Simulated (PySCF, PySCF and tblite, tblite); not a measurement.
# C₇H₁₂S: conformers and averaged spectra, part 2 of 4

PySCF and tblite. Atoms count from 0. The steps go on from the part before.

## 5. Shieldings, conformer 1: KT3/pcSseg-1 in methanol

What the job is given:

```
{"job": {"xc": "KT3", "basis": "pcSseg-1", "solvent": "methanol", "kind": "nmr", "pop": true}, "charge": 0, "multiplicity": 1}
S     -2.102269     1.543889    -0.988542
C     -1.478275    -0.180743    -0.973711
C     -1.621086    -0.826310     0.401454
C     -0.378906    -0.373256     1.177409
C      0.662436    -0.034442     0.113785
C      1.637472     1.082546     0.339078
C      2.113915    -0.340288     0.320918
C      0.019819    -0.236884    -1.250297
H     -1.218827     2.011076    -0.112396
H     -2.075636    -0.676748    -1.739168
H     -1.616271    -1.911177     0.279430
H     -2.549568    -0.541522     0.894211
H     -0.026387    -1.154930     1.850718
H     -0.605495     0.506191     1.784463
H      1.616542     1.598899     1.287955
H      1.899480     1.718084    -0.494079
H      2.692928    -0.672426    -0.527869
H      2.416131    -0.788411     1.255665
H      0.274378    -1.224636    -1.644932
H      0.334471     0.511768    -1.977129
```

Standard output:

```text
coarse grid: 16672 points
cycle   1  E = -679.3068817249  dE =  8.360e-01  |g| = 5.468e-01  |ddm| = 4.092e+00
cycle   2  E = -679.2228845734  dE =  8.400e-02  |g| = 7.841e-01  |ddm| = 1.534e+00
cycle   3  E = -679.3926980666  dE = -1.698e-01  |g| = 1.061e-01  |ddm| = 9.808e-01
cycle   4  E = -679.3951407516  dE = -2.443e-03  |g| = 3.368e-02  |ddm| = 1.532e-01
cycle   5  E = -679.3954083000  dE = -2.675e-04  |g| = 8.046e-03  |ddm| = 3.621e-02
cycle   6  E = -679.3954225599  dE = -1.426e-05  |g| = 3.055e-03  |ddm| = 1.101e-02
cycle   7  E = -679.3954248836  dE = -2.324e-06  |g| = 6.062e-04  |ddm| = 3.660e-03
final grid: 154672 points
cycle   8  E = -679.4179193332  dE = -3.092e-04  |g| = 6.693e-03  |ddm| = 8.052e-02
cycle   9  E = -679.4179161480  dE =  3.185e-06  |g| = 5.512e-03  |ddm| = 7.807e-03
cycle  10  E = -679.4179215894  dE = -5.441e-06  |g| = 2.800e-03  |ddm| = 8.673e-03
cycle  11  E = -679.4179235718  dE = -1.982e-06  |g| = 4.162e-04  |ddm| = 3.245e-03
cycle  12  E = -679.4179236155  dE = -4.378e-08  |g| = 8.126e-05  |ddm| = 4.896e-04
cycle  13  E = -679.4179236169  dE = -1.364e-09  |g| = 3.215e-05  |ddm| = 1.035e-04
cycle  14  E = -679.4179236172  dE = -2.681e-10  |g| = 4.853e-06  |ddm| = 4.158e-05
converged SCF energy = -679.4179236172

GIAO shielding tensors (ppm)
atom      isotropic    diamagn.    paramagn.     s11        s22        s33       span
  0 S      549.877    1059.096    -509.219    322.556    555.515    771.560    449.003
  1 C      134.561     251.467    -116.906    121.660    139.376    142.646     20.987
  2 C      142.272     249.456    -107.184    115.813    142.406    168.597     52.783
  3 C      148.538     245.620     -97.082    115.734    145.724    184.156     68.422
  4 C      164.583     251.466     -86.882    127.364    148.837    217.549     90.185
  5 C      163.336     251.395     -88.059    127.076    172.270    190.662     63.586
  6 C      171.098     252.082     -80.983    139.633    172.782    200.880     61.247
  7 C      133.291     245.761    -112.469    107.751    137.692    154.431     46.681
  8 H       28.963      31.367      -2.404     21.156     30.954     34.780     13.624
  9 H       28.406      31.346      -2.940     23.467     26.600     35.151     11.684
 10 H       29.217      30.988      -1.771     24.375     27.028     36.248     11.872
 11 H       29.696      30.478      -0.783     25.518     27.636     35.932     10.414
 12 H       29.900      30.940      -1.040     24.467     28.923     36.310     11.843
 13 H       29.514      31.337      -1.823     25.691     28.052     34.801      9.110
 14 H       31.149      31.472      -0.323     26.382     28.148     38.915     12.533
 15 H       30.984      31.558      -0.575     26.267     28.001     38.683     12.416
 16 H       31.261      31.431      -0.171     25.275     28.590     39.916     14.641
 17 H       31.188      31.493      -0.305     25.477     28.531     39.556     14.078
 18 H       29.054      31.419      -2.365     23.541     28.512     35.108     11.566
 19 H       30.156      32.011      -1.855     26.232     29.220     35.015      8.783
```

Wall time 37 s (1 thread of AMD EPYC 7B13, shared host); peak memory 0.91 GiB.

Key values: HOMO -5.59 eV, LUMO -0.08 eV; dipole 2.32 D.

The fields below are evaluated on a grid from the run's orbitals.

Frontier orbitals at KT3/pcSseg-1, with the share of their density that lies nearest to each atom:

```csv
orbital,energy (eV),lies on
HOMO,-5.59,S0 71 %; H8 9 %
LUMO,-0.08,S0 39 %; H8 18 %; C1 13 %
```

ELF in a plane through or near 5 of the atoms.

Values, 10 rows by 14 columns:
```
0.00 0.00 0.00 0.00 0.00 0.00 0.00 0.00 0.00 0.00 0.00 0.00 0.00 0.00
0.00 0.00 0.00 0.00 0.00 0.00 0.03 0.04 0.00 0.00 0.00 0.00 0.00 0.00
0.00 0.00 0.00 0.05 0.01 0.20 0.99 0.98 0.09 0.02 0.02 0.01 0.00 0.00
0.00 0.00 0.40 0.99 0.95 0.03 0.85 0.85 0.50 0.49 0.57 0.32 0.01 0.00
0.00 0.00 0.15 0.85 0.79 0.54 0.78 0.61 0.78 0.49 0.59 0.18 0.01 0.00
0.00 0.00 0.13 0.59 0.63 0.61 0.26 0.61 0.53 0.48 0.49 0.08 0.00 0.00
0.00 0.00 0.01 0.04 0.07 0.03 0.51 0.60 0.77 0.51 0.71 0.24 0.01 0.00
0.00 0.00 0.00 0.00 0.02 0.04 0.99 0.99 0.13 0.04 0.03 0.01 0.00 0.00
0.00 0.00 0.00 0.00 0.00 0.00 0.19 0.17 0.00 0.01 0.01 0.00 0.00 0.00
0.00 0.00 0.00 0.00 0.00 0.00 0.00 0.00 0.00 0.00 0.00 0.00 0.00 0.00
```
The map spans 10.1 Å across and 9.5 Å up, centred on the molecule. Atoms in the plane (x, y in Å): C1 (1.6, -0.6), C2 (1.6, 0.9), C4 (-0.7, 0.1), H12 (-0.1, 2.2), H19 (0.0, -2.0).

log10 of the density (e/Å³) in the same plane.

Ten even steps from '0' (-4.0) to '9' (1.3):
```
0000000000000000000000000000
0000000000000000000000000000
0000000000122222110000000000
0000000111234443322111000000
0000122223445665443332210000
0001234444457776555544321000
0012355665557777667665432100
0123456776566777778776532100
0123466777677777789775432100
0123456787789766777765432100
0123456777778776778765432100
0013345666667777789776533100
0012344555556777777766532100
0001233444456777666655432100
0000122333456666544444321000
0000011222345555443333211000
0000000001223333222222100000
0000000000011121111110000000
0000000000000000000000000000
0000000000000000000000000000
```
The map spans 10.1 Å across and 9.5 Å up, centred on the molecule. Atoms in the plane (x, y in Å): C1 (1.6, -0.6), C2 (1.6, 0.9), C4 (-0.7, 0.1), H12 (-0.1, 2.2), H19 (0.0, -2.0).

On the surface of density 0.002 e/bohr³ the electrostatic potential runs from -1.22 V near S0 to 0.93 V near H8.

## 6. Single-point energy, conformer 1: PBE0/def2-SVP in methanol

The job, as its differences from that of step 5:

```diff
@@ -1,2 +1,2 @@
-{"job": {"xc": "KT3", "basis": "pcSseg-1", "solvent": "methanol", "kind": "nmr", "pop": true}, "charge": 0, "multiplicity": 1}
+{"job": {"xc": "PBE0", "basis": "def2-SVP", "solvent": "methanol", "kind": "sp"}, "charge": 0, "multiplicity": 1}
 S     -2.102269     1.543889    -0.988542
```

Standard output:

```text
coarse grid: 16672 points
cycle   1  E = -671.2364430869  dE =  1.060e+00  |g| = 3.534e-01  |ddm| = 4.644e+00
cycle   2  E = -671.2410043618  dE = -4.561e-03  |g| = 3.526e-01  |ddm| = 9.388e-01
cycle   3  E = -671.2740924506  dE = -3.309e-02  |g| = 3.810e-02  |ddm| = 4.830e-01
cycle   4  E = -671.2743612445  dE = -2.688e-04  |g| = 2.043e-02  |ddm| = 8.753e-02
cycle   5  E = -671.2744599081  dE = -9.866e-05  |g| = 5.314e-03  |ddm| = 3.246e-02
cycle   6  E = -671.2744666192  dE = -6.711e-06  |g| = 1.000e-03  |ddm| = 6.544e-03
final grid: 154672 points
cycle   7  E = -671.3515283136  dE = -5.360e-05  |g| = 9.105e-03  |ddm| = 6.033e-02
cycle   8  E = -671.3515186887  dE =  9.625e-06  |g| = 1.099e-02  |ddm| = 2.624e-02
cycle   9  E = -671.3515509280  dE = -3.224e-05  |g| = 1.014e-03  |ddm| = 1.519e-02
cycle  10  E = -671.3515511708  dE = -2.428e-07  |g| = 2.254e-04  |ddm| = 1.571e-03
cycle  11  E = -671.3515511830  dE = -1.212e-08  |g| = 5.033e-05  |ddm| = 3.001e-04
cycle  12  E = -671.3515511836  dE = -6.171e-10  |g| = 1.474e-05  |ddm| = 8.970e-05
converged SCF energy = -671.3515511836
```

It took 12 s on 1 thread of AMD EPYC 7B13, shared host; peak memory 0.8 GiB.

This run: HOMO -6.61 eV, LUMO 1.25 eV; dipole 2.23 D.

## 7. Shieldings, conformer 2: KT3/pcSseg-1 in methanol

What the job is given:

```
{"job": {"xc": "KT3", "basis": "pcSseg-1", "solvent": "methanol", "kind": "nmr", "pop": false}, "charge": 0, "multiplicity": 1}
S      3.141089    -0.520020    -0.912390
C      1.508448     0.239529    -0.632650
C      1.347341     0.872564     0.745598
C     -0.162744     1.088964     0.843978
C     -0.771695    -0.076026     0.069437
C     -1.873889    -0.904147     0.656756
C     -2.160685     0.029754    -0.482038
C      0.342257    -0.742633    -0.727932
H      3.070494    -1.377588     0.104961
H      1.434388     1.001669    -1.411507
H      1.919294     1.792839     0.850997
H      1.678406     0.168497     1.512380
H     -0.434886     2.034896     0.369770
H     -0.505580     1.118400     1.877982
H     -2.248555    -0.645731     1.635946
H     -1.878097    -1.965394     0.456608
H     -2.365904    -0.396328    -1.452567
H     -2.724376     0.927136    -0.274149
H      0.058301    -0.942031    -1.760726
H      0.621247    -1.693671    -0.265249
```

Standard output:

```text
coarse grid: 16672 points
cycle   1  E = -679.3074253359  dE =  8.361e-01  |g| = 5.496e-01  |ddm| = 4.103e+00
cycle   2  E = -679.2231850622  dE =  8.424e-02  |g| = 7.845e-01  |ddm| = 1.551e+00
cycle   3  E = -679.3944236334  dE = -1.712e-01  |g| = 1.051e-01  |ddm| = 9.932e-01
cycle   4  E = -679.3969033893  dE = -2.480e-03  |g| = 3.212e-02  |ddm| = 1.548e-01
cycle   5  E = -679.3971422005  dE = -2.388e-04  |g| = 8.516e-03  |ddm| = 3.458e-02
cycle   6  E = -679.3971586785  dE = -1.648e-05  |g| = 2.802e-03  |ddm| = 1.153e-02
cycle   7  E = -679.3971606217  dE = -1.943e-06  |g| = 6.236e-04  |ddm| = 3.562e-03
final grid: 154672 points
cycle   8  E = -679.4196792056  dE = -3.018e-04  |g| = 6.632e-03  |ddm| = 7.791e-02
cycle   9  E = -679.4196757972  dE =  3.408e-06  |g| = 5.479e-03  |ddm| = 7.505e-03
cycle  10  E = -679.4196806676  dE = -4.870e-06  |g| = 3.023e-03  |ddm| = 8.923e-03
cycle  11  E = -679.4196830785  dE = -2.411e-06  |g| = 2.859e-04  |ddm| = 3.491e-03
cycle  12  E = -679.4196830984  dE = -1.992e-08  |g| = 8.913e-05  |ddm| = 3.778e-04
cycle  13  E = -679.4196831002  dE = -1.809e-09  |g| = 2.333e-05  |ddm| = 9.958e-05
cycle  14  E = -679.4196831003  dE = -1.342e-10  |g| = 4.228e-06  |ddm| = 3.260e-05
converged SCF energy = -679.4196831003

GIAO shielding tensors (ppm)
atom      isotropic    diamagn.    paramagn.     s11        s22        s33       span
  0 S      559.876    1057.040    -497.164    414.625    450.530    814.473    399.848
  1 C      136.853     249.722    -112.869    108.424    144.201    157.936     49.512
  2 C      139.144     250.036    -110.892    109.444    139.913    168.076     58.632
  3 C      144.452     246.311    -101.859    115.176    147.512    170.666     55.490
  4 C      162.996     250.435     -87.439    127.842    148.457    212.690     84.848
  5 C      166.362     252.373     -86.011    132.534    172.717    193.833     61.299
  6 C      167.078     252.620     -85.542    133.693    172.685    194.854     61.161
  7 C      131.446     246.771    -115.325     97.463    126.656    170.219     72.756
  8 H       30.071      29.812       0.259     23.330     29.033     37.852     14.522
  9 H       28.744      31.787      -3.043     24.553     28.461     33.218      8.665
 10 H       29.457      30.425      -0.968     25.370     27.873     35.128      9.757
 11 H       30.052      32.390      -2.339     25.672     30.346     34.137      8.465
 12 H       29.711      31.619      -1.908     24.231     29.060     35.841     11.610
 13 H       30.120      31.436      -1.316     25.259     29.080     36.020     10.761
 14 H       31.161      31.776      -0.616     25.958     28.266     39.258     13.300
 15 H       31.281      31.890      -0.609     25.947     28.669     39.226     13.279
 16 H       31.142      31.963      -0.821     25.743     28.581     39.103     13.360
 17 H       31.349      31.713      -0.364     25.859     28.500     39.688     13.828
 18 H       29.646      32.089      -2.443     25.072     30.327     33.539      8.466
 19 H       29.992      32.828      -2.836     24.172     31.168     34.636     10.464
```

Run time: 26 s. Hardware: 1 thread of AMD EPYC 7B13, shared host; peak memory 1 GiB.

This run: HOMO -5.60 eV, LUMO -0.16 eV; dipole 2.18 D.

## 8. Single-point energy, conformer 2: PBE0/def2-SVP in methanol

The job, as its differences from that of step 7:

```diff
@@ -1,2 +1,2 @@
-{"job": {"xc": "KT3", "basis": "pcSseg-1", "solvent": "methanol", "kind": "nmr", "pop": false}, "charge": 0, "multiplicity": 1}
+{"job": {"xc": "PBE0", "basis": "def2-SVP", "solvent": "methanol", "kind": "sp"}, "charge": 0, "multiplicity": 1}
 S      3.141089    -0.520020    -0.912390
```

Standard output:

```text
coarse grid: 16672 points
cycle   1  E = -671.2371544617  dE =  1.059e+00  |g| = 3.557e-01  |ddm| = 4.644e+00
cycle   2  E = -671.2415598729  dE = -4.405e-03  |g| = 3.557e-01  |ddm| = 9.402e-01
cycle   3  E = -671.2753275787  dE = -3.377e-02  |g| = 3.749e-02  |ddm| = 4.788e-01
cycle   4  E = -671.2755873674  dE = -2.598e-04  |g| = 2.056e-02  |ddm| = 9.036e-02
cycle   5  E = -671.2756887208  dE = -1.014e-04  |g| = 5.041e-03  |ddm| = 3.220e-02
cycle   6  E = -671.2756947523  dE = -6.032e-06  |g| = 9.773e-04  |ddm| = 6.479e-03
final grid: 154672 points
cycle   7  E = -671.3528170278  dE = -4.832e-05  |g| = 9.291e-03  |ddm| = 5.467e-02
cycle   8  E = -671.3528072065  dE =  9.821e-06  |g| = 1.116e-02  |ddm| = 2.821e-02
cycle   9  E = -671.3528406685  dE = -3.346e-05  |g| = 9.205e-04  |ddm| = 1.604e-02
cycle  10  E = -671.3528408690  dE = -2.005e-07  |g| = 2.103e-04  |ddm| = 1.285e-03
cycle  11  E = -671.3528408796  dE = -1.061e-08  |g| = 4.260e-05  |ddm| = 2.828e-04
cycle  12  E = -671.3528408801  dE = -4.229e-10  |g| = 1.543e-05  |ddm| = 7.575e-05
converged SCF energy = -671.3528408801
```

Run time: 11 s. Hardware: 1 thread of AMD EPYC 7B13, shared host; peak memory 0.79 GiB.

This run: HOMO -6.62 eV, LUMO 1.19 eV; dipole 2.09 D.

## 9. Shieldings, conformer 3: KT3/pcSseg-1 in methanol

What the job is given:

```
{"job": {"xc": "KT3", "basis": "pcSseg-1", "solvent": "methanol", "kind": "nmr", "pop": false}, "charge": 0, "multiplicity": 1}
S      2.954397     0.468896     1.325694
C      1.601475    -0.039401     0.198948
C      1.092275     1.094029    -0.684613
C     -0.271094     0.580498    -1.149725
C     -0.788689    -0.253219     0.018090
C     -2.184705    -0.085024     0.535250
C     -1.805592    -1.329129    -0.212841
C      0.366347    -0.463461     0.988379
H      3.812950     0.796124     0.362551
H      1.978544    -0.867243    -0.406237
H      1.765302     1.318937    -1.511804
H      0.971208     1.993207    -0.078038
H     -0.150889    -0.049219    -2.034801
H     -0.947861     1.395540    -1.404543
H     -2.834213     0.625906     0.046818
H     -2.347265    -0.161705     1.599928
H     -1.716838    -2.251152     0.341843
H     -2.193173    -1.459300    -1.212443
H      0.437222    -1.491686     1.341974
H      0.255451     0.188080     1.859310
```

Standard output:

```text
coarse grid: 16672 points
cycle   1  E = -679.3076789891  dE =  8.325e-01  |g| = 5.472e-01  |ddm| = 4.106e+00
cycle   2  E = -679.2239288512  dE =  8.375e-02  |g| = 7.819e-01  |ddm| = 1.540e+00
cycle   3  E = -679.3940411629  dE = -1.701e-01  |g| = 1.020e-01  |ddm| = 9.823e-01
cycle   4  E = -679.3963468791  dE = -2.306e-03  |g| = 3.250e-02  |ddm| = 1.502e-01
cycle   5  E = -679.3965941628  dE = -2.473e-04  |g| = 8.313e-03  |ddm| = 3.514e-02
cycle   6  E = -679.3966097139  dE = -1.555e-05  |g| = 2.812e-03  |ddm| = 1.118e-02
cycle   7  E = -679.3966116599  dE = -1.946e-06  |g| = 6.458e-04  |ddm| = 3.644e-03
final grid: 154672 points
cycle   8  E = -679.4189781338  dE = -2.963e-04  |g| = 6.833e-03  |ddm| = 7.679e-02
cycle   9  E = -679.4189744055  dE =  3.728e-06  |g| = 5.793e-03  |ddm| = 8.284e-03
cycle  10  E = -679.4189804400  dE = -6.035e-06  |g| = 2.950e-03  |ddm| = 9.215e-03
cycle  11  E = -679.4189826952  dE = -2.255e-06  |g| = 3.765e-04  |ddm| = 3.434e-03
cycle  12  E = -679.4189827303  dE = -3.510e-08  |g| = 9.278e-05  |ddm| = 4.787e-04
cycle  13  E = -679.4189827322  dE = -1.920e-09  |g| = 3.133e-05  |ddm| = 1.159e-04
cycle  14  E = -679.4189827325  dE = -2.408e-10  |g| = 6.697e-06  |ddm| = 4.009e-05
converged SCF energy = -679.4189827325

GIAO shielding tensors (ppm)
atom      isotropic    diamagn.    paramagn.     s11        s22        s33       span
  0 S      574.503    1057.116    -482.613    411.050    501.745    810.713    399.663
  1 C      138.214     250.155    -111.941    111.485    144.245    158.910     47.425
  2 C      138.187     250.545    -112.358    106.714    139.513    168.334     61.620
  3 C      144.595     246.223    -101.628    113.894    147.569    172.323     58.430
  4 C      162.311     249.558     -87.247    125.479    148.401    213.054     87.575
  5 C      166.936     252.167     -85.231    133.666    172.734    194.408     60.742
  6 C      166.905     252.350     -85.445    133.211    172.648    194.856     61.645
  7 C      138.857     246.238    -107.381    108.459    137.770    170.342     61.883
  8 H       29.335      29.183       0.152     21.872     26.942     39.192     17.319
  9 H       28.077      32.439      -4.361     22.523     29.098     32.610     10.087
 10 H       29.553      31.308      -1.755     25.136     28.298     35.226     10.090
 11 H       29.937      32.082      -2.145     25.666     30.038     34.106      8.440
 12 H       29.725      31.788      -2.063     24.237     29.109     35.830     11.594
 13 H       30.075      31.398      -1.323     25.072     29.061     36.091     11.019
 14 H       31.125      31.535      -0.410     25.829     28.233     39.314     13.486
 15 H       31.232      31.525      -0.293     25.784     28.634     39.277     13.493
 16 H       31.110      31.731      -0.621     25.688     28.523     39.119     13.431
 17 H       31.288      31.582      -0.294     25.786     28.452     39.625     13.840
 18 H       29.939      31.623      -1.684     24.560     30.380     34.877     10.317
 19 H       30.028      31.554      -1.526     24.090     31.469     34.526     10.436
```

It took 26 s on 1 thread of AMD EPYC 7B13, shared host; peak memory 0.9 GiB.

In short: HOMO -5.65 eV, LUMO -0.22 eV; dipole 2.25 D.

## 10. Single-point energy, conformer 3: PBE0/def2-SVP in methanol

The job, as its differences from that of step 9:

```diff
@@ -1,2 +1,2 @@
-{"job": {"xc": "KT3", "basis": "pcSseg-1", "solvent": "methanol", "kind": "nmr", "pop": false}, "charge": 0, "multiplicity": 1}
+{"job": {"xc": "PBE0", "basis": "def2-SVP", "solvent": "methanol", "kind": "sp"}, "charge": 0, "multiplicity": 1}
 S      2.954397     0.468896     1.325694
```

Standard output:

```text
coarse grid: 16672 points
cycle   1  E = -671.2370883839  dE =  1.054e+00  |g| = 3.541e-01  |ddm| = 4.643e+00
cycle   2  E = -671.2410377795  dE = -3.949e-03  |g| = 3.562e-01  |ddm| = 9.362e-01
cycle   3  E = -671.2749494873  dE = -3.391e-02  |g| = 3.619e-02  |ddm| = 4.829e-01
cycle   4  E = -671.2751809741  dE = -2.315e-04  |g| = 2.060e-02  |ddm| = 8.215e-02
cycle   5  E = -671.2752830029  dE = -1.020e-04  |g| = 4.836e-03  |ddm| = 3.086e-02
cycle   6  E = -671.2752885062  dE = -5.503e-06  |g| = 9.963e-04  |ddm| = 6.209e-03
final grid: 154672 points
cycle   7  E = -671.3522637780  dE = -4.508e-05  |g| = 9.043e-03  |ddm| = 4.739e-02
cycle   8  E = -671.3522546580  dE =  9.120e-06  |g| = 1.082e-02  |ddm| = 2.634e-02
cycle   9  E = -671.3522860602  dE = -3.140e-05  |g| = 9.072e-04  |ddm| = 1.496e-02
cycle  10  E = -671.3522862575  dE = -1.973e-07  |g| = 1.939e-04  |ddm| = 1.256e-03
cycle  11  E = -671.3522862665  dE = -8.932e-09  |g| = 4.275e-05  |ddm| = 2.660e-04
cycle  12  E = -671.3522862669  dE = -4.320e-10  |g| = 1.376e-05  |ddm| = 6.984e-05
converged SCF energy = -671.3522862669
```

It took 11 s on 1 thread of AMD EPYC 7B13, shared host; peak memory 0.8 GiB.

This run: HOMO -6.68 eV, LUMO 1.11 eV; dipole 2.17 D.

[end of part 2 of 4]
